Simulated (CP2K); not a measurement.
# PBE/DZVP-MOLOPT-SR-GTH (core potential) run of CH4ClFOSi (SMILES C[Si](O)(F)Cl)

What is the vertical singlet–triplet gap of CH4ClFOSi at PBE/DZVP-MOLOPT-SR-GTH (core potential)? 

Program for the calculation: CP2K 2026.2.

1 further run of the same task is left out (set aside as unsound or not needed).

**1. The molecule**

CH4ClFOSi: 9 atoms, total charge 0, spin state singlet. SMILES: `C[Si](O)(F)Cl`. Geometry: relaxed at PBE0-D4/def2-TZVP. This is one conformer, not always the lowest.

Bond lengths: C1–Si2 1.834 Å, Si2–O3 1.623 Å, Si2–F4 1.591 Å, Si2–Cl5 2.049 Å, C1–H6 1.091 Å, C1–H7 1.091 Å, C1–H8 1.092 Å, O3–H9 0.958 Å. Some angles: C1–Si2–O3 109.4°, C1–Si2–F4 110.3°, C1–Si2–Cl5 112.0°, O3–Si2–F4 109.9°, O3–Si2–Cl5 110.0°, F4–Si2–Cl5 105.2°, Si2–C1–H6 110.4°, Si2–C1–H7 110.5°, Si2–C1–H8 110.0°, Si2–O3–H9 119.2°.

**2. The energy at PBE/DZVP-MOLOPT-SR-GTH (core potential)**

File calc.inp:

```
&GLOBAL
  PROJECT calc
  RUN_TYPE ENERGY
  PRINT_LEVEL MEDIUM
&END GLOBAL

&FORCE_EVAL
  METHOD Quickstep
  &DFT
    BASIS_SET_FILE_NAME BASIS_MOLOPT
    POTENTIAL_FILE_NAME GTH_POTENTIALS
    CHARGE 0
    MULTIPLICITY 1
    &QS
      METHOD GPW
      EPS_DEFAULT 1.0E-10
    &END QS
    &MGRID
      CUTOFF 400
      REL_CUTOFF 50
      NGRIDS 4
    &END MGRID
    &POISSON
      PERIODIC NONE
      POISSON_SOLVER MULTIPOLE
    &END POISSON
    &SCF
      SCF_GUESS ATOMIC
      EPS_SCF 1.0E-06
      MAX_SCF 40
      &OT ON
        MINIMIZER DIIS
        PRECONDITIONER FULL_ALL
      &END OT
      &OUTER_SCF
        EPS_SCF 1.0E-06
        MAX_SCF 8
      &END OUTER_SCF
    &END SCF
    &XC
      &XC_FUNCTIONAL PBE
      &END XC_FUNCTIONAL
    &END XC
    &PRINT
      &MOMENTS
        PERIODIC F
        REFERENCE COM
        MAX_MOMENT 1
      &END MOMENTS
      &MO_CUBES
        NLUMO 1
        NHOMO -1
        WRITE_CUBE F
      &END MO_CUBES
      &HIRSHFELD OFF
      &END HIRSHFELD
    &END PRINT
  &END DFT
  &SUBSYS
    &CELL
      ABC [angstrom] 10.7 10.3 9.9
      PERIODIC NONE
    &END CELL
    &COORD
      C     -1.142400    -0.178600     0.512200
      Si     0.561300     0.218400    -0.038000
      O      1.048100    -0.886600    -1.122500
      F      1.553300     0.230300     1.206200
      Cl     0.689400     2.097500    -0.845100
      H     -1.833600    -0.141900    -0.331500
      H     -1.476300     0.534700     1.267700
      H     -1.171800    -1.182300     0.942400
      H      1.860700    -0.738000    -1.608600
    &END COORD
    &TOPOLOGY
      &CENTER_COORDINATES
      &END CENTER_COORDINATES
    &END TOPOLOGY
    &KIND C
      BASIS_SET DZVP-MOLOPT-SR-GTH-q4
      POTENTIAL GTH-PBE-q4
    &END KIND
    &KIND Si
      BASIS_SET DZVP-MOLOPT-SR-GTH-q4
      POTENTIAL GTH-PBE-q4
    &END KIND
    &KIND O
      BASIS_SET DZVP-MOLOPT-SR-GTH-q6
      POTENTIAL GTH-PBE-q6
    &END KIND
    &KIND F
      BASIS_SET DZVP-MOLOPT-SR-GTH-q7
      POTENTIAL GTH-PBE-q7
    &END KIND
    &KIND Cl
      BASIS_SET DZVP-MOLOPT-SR-GTH-q7
      POTENTIAL GTH-PBE-q7
    &END KIND
    &KIND H
      BASIS_SET DZVP-MOLOPT-SR-GTH-q1
      POTENTIAL GTH-PBE-q1
    &END KIND
  &END SUBSYS
&END FORCE_EVAL
```

Started as:

```
$ OMP_NUM_THREADS=1 cp2k.psmp -i calc.inp > calc.out 2>&1
```

Standard output:

```text
CP2K| version string:                                       CP2K version 2026.2
[...]
 GLOBAL| Method name                                                        CP2K
[...]
 GLOBAL| Run type                                                         ENERGY
[...]
 DFT| Spin restricted Kohn-Sham (RKS) calculation                            RKS
 DFT| Multiplicity                                                             1
[...]
 DFT| Charge                                                                   0
[...]
 FUNCTIONAL| PBE:
 QS| Method:                                                                 GPW
[...]
 QS| Density cutoff [a.u.]:                                                200.0
[...]
 QS| Relative density cutoff [a.u.]:                                        25.0
[...]
                             - Atoms:                                          9
[...]
                             - Spherical basis functions:                     85
[...]
 Number of electrons:                                                         32
[...]
     1 OT DIIS     0.15E+00    2.0     0.15675665       -64.7919248345 -6.48E+01
[...]
    30 OT DIIS     0.15E+00    2.2     0.00000073       -67.4119578014 -6.87E-11
  *** SCF run converged in    30 steps ***
[...]
  Overlap energy of the core charge distribution:               0.00000094914952
  Self energy of the core charge distribution:               -168.78730378911143
  Core Hamiltonian energy:                                     46.47269600504317
  Hartree energy:                                              70.50587728961338
  Exchange-correlation energy:                                -15.60322825612269
  Total energy:                                               -67.41195780142806
[...]
                     Mulliken Population Analysis
 #  Atom  Element  Kind  Atomic population                           Net charge
       1     C        1          4.378972                             -0.378972
       2     Si       2          3.282178                              0.717822
       3     O        3          6.335287                             -0.335287
       4     F        4          7.296862                             -0.296862
       5     Cl       5          7.138441                             -0.138441
       6     H        6          0.908583                              0.091417
       7     H        6          0.908378                              0.091622
       8     H        6          0.908710                              0.091290
       9     H        6          0.842589                              0.157411
 # Total charge                             32.000000                  0.000000
[...]
  Dipole moment [Debye]
    X= -0.5961510E+00 Y= -0.6296111E+00 Z= -0.5959198E+00  Total=      1.0521057
[...]
 WARNING : did not converge in ot_eigensolver
 number of iterations          299  exceeded maximum
 current gradient / target gradient   1.2672412736385776E-004  /    1.0000000000000001E-005
[...]
 HOMO - LUMO gap [eV] :    8.561417
 ENERGY| Total FORCE_EVAL ( QS ) energy [hartree]            -67.411957801428059
[...]
```

Wall time 71 s (1 thread of Intel Xeon Platinum 8259CL at 2.50GHz (Skylake/Cascade Lake), shared host); peak memory 0.87 GiB.

**3. The triplet**

File molecule.inp:

```
&GLOBAL
  PROJECT molecule
  RUN_TYPE ENERGY
  PRINT_LEVEL MEDIUM
&END GLOBAL
&FORCE_EVAL
  METHOD Quickstep
  &DFT
    BASIS_SET_FILE_NAME BASIS_MOLOPT
    POTENTIAL_FILE_NAME GTH_POTENTIALS
    MULTIPLICITY 3
    UKS T
    ! Quickstep
    &QS
      METHOD GPW
      EPS_DEFAULT 1.0E-10
    &END QS
    ! real-space grids
    &MGRID
      CUTOFF 400
      REL_CUTOFF 50
      NGRIDS 4
    &END MGRID
    &POISSON
      PERIODIC NONE
      POISSON_SOLVER MULTIPOLE
    &END POISSON
    &SCF
      SCF_GUESS ATOMIC
      EPS_SCF 1.0E-05
      MAX_SCF 40
      &OT
        MINIMIZER DIIS
        PRECONDITIONER FULL_ALL
      &END OT
      &OUTER_SCF
        EPS_SCF 1.0E-05
        MAX_SCF 2
      &END OUTER_SCF
    &END SCF
    &XC
      &XC_FUNCTIONAL PBE
      &END XC_FUNCTIONAL
    &END XC
    &PRINT
      &MOMENTS
        PERIODIC F
        REFERENCE COM
        MAX_MOMENT 1
      &END MOMENTS
      &MO_CUBES
        NLUMO 2
        NHOMO -1
        WRITE_CUBE F
      &END MO_CUBES
      &HIRSHFELD OFF
      &END HIRSHFELD
    &END PRINT
  &END DFT
  &SUBSYS
    ! box in angstrom
    &CELL
      ABC 10.7 10.3 9.9
      PERIODIC NONE
    &END CELL
    &COORD
      C      4.194050     4.513800     5.632650
      Si     5.897750     4.910800     5.082450
      O      6.384550     3.805800     3.997950
      F      6.889750     4.922700     6.326650
      Cl     6.025850     6.789900     4.275350
      H      3.502850     4.550500     4.788950
      H      3.860150     5.227100     6.388150
      H      4.164650     3.510100     6.062850
      H      7.197150     3.954400     3.511850
    &END COORD
    &KIND C
      BASIS_SET DZVP-MOLOPT-SR-GTH-q4
      POTENTIAL GTH-PBE-q4
    &END KIND
    &KIND Si
      BASIS_SET DZVP-MOLOPT-SR-GTH-q4
      POTENTIAL GTH-PBE-q4
    &END KIND
    &KIND O
      BASIS_SET DZVP-MOLOPT-SR-GTH-q6
      POTENTIAL GTH-PBE-q6
    &END KIND
    &KIND F
      BASIS_SET DZVP-MOLOPT-SR-GTH-q7
      POTENTIAL GTH-PBE-q7
    &END KIND
    &KIND Cl
      BASIS_SET DZVP-MOLOPT-SR-GTH-q7
      POTENTIAL GTH-PBE-q7
    &END KIND
    &KIND H
      BASIS_SET DZVP-MOLOPT-SR-GTH-q1
      POTENTIAL GTH-PBE-q1
    &END KIND
  &END SUBSYS
&END FORCE_EVAL
```

Started as:

```
$ OMP_NUM_THREADS=1 cp2k.psmp -i molecule.inp > molecule.out 2>&1
```

Standard output (excerpt; [...] marks lines left out):

```text
CP2K| version string:                                       CP2K version 2026.2
[...]
 GLOBAL| Method name                                                        CP2K
[...]
 GLOBAL| Run type                                                         ENERGY
[...]
 DFT| Spin unrestricted (spin-polarized) Kohn-Sham calculation               UKS
 DFT| Multiplicity                                                             3
[...]
 DFT| Charge                                                                   0
[...]
 FUNCTIONAL| PBE:
 QS| Method:                                                                 GPW
[...]
 QS| Density cutoff [a.u.]:                                                200.0
[...]
 QS| Relative density cutoff [a.u.]:                                        25.0
[...]
                             - Atoms:                                          9
[...]
                             - Spherical basis functions:                     85
[...]
 Number of electrons:                                                         17
[...]
     1 OT DIIS     0.15E+00    3.5     0.08860181       -64.8277020268 -6.48E+01
[...]
    21 OT DIIS     0.15E+00    4.9     0.00000898       -67.1002850077 -8.70E-07
  *** SCF run converged in    21 steps ***
[...]
  Overlap energy of the core charge distribution:               0.00000094914952
  Self energy of the core charge distribution:               -168.78730378911143
  Core Hamiltonian energy:                                     46.85786002271100
  Hartree energy:                                              70.43002112798487
  Exchange-correlation energy:                                -15.60086331840691
  Total energy:                                               -67.10028500767294
[...]
                     Mulliken Population Analysis
 #  Atom  Element  Kind  Atomic population (alpha,beta) Net charge  Spin moment
       1     C        1         2.287853     2.063192    -0.351045     0.224662
       2     Si       2         2.184613     1.392583     0.422805     0.792030
       3     O        3         3.215413     3.079047    -0.294460     0.136366
       4     F        4         3.665560     3.637159    -0.302719     0.028402
[...]
  Dipole moment [Debye]
    X= -0.2391493E+00 Y= -0.9241374E-01 Z= -0.9248241E+00  Total=      0.9597043
[...]
 HOMO - LUMO gap [eV] :    0.030485
 ENERGY| Total FORCE_EVAL ( QS ) energy [hartree]            -67.100285007672937
[...]
```

It took 4.6 min on 1 thread of Intel Xeon Platinum 8259CL at 2.50GHz (Skylake/Cascade Lake), shared host; peak memory 1.1 GiB.

**4. Results**

Level: PBE/DZVP-MOLOPT-SR-GTH (core potential).

```
                                        quantity         value
                           singlet: total energy  -67.41196 Eh
                          singlet: dipole moment        1.05 D
                            singlet: HOMO energy      -7.74 eV
                            singlet: LUMO energy       0.82 eV
                          singlet: HOMO–LUMO gap       8.56 eV
                           triplet: total energy  -67.10029 Eh
                          triplet: dipole moment        0.96 D
     triplet: HOMO energy (highest over α and β)       0.51 eV
                                   triplet: ⟨S²⟩         2.003
vertical energy of the triplet above the singlet      8.481 eV
```

**Reading.** At this shape the triplet lies 8.48 eV (818 kJ/mol) above the singlet.
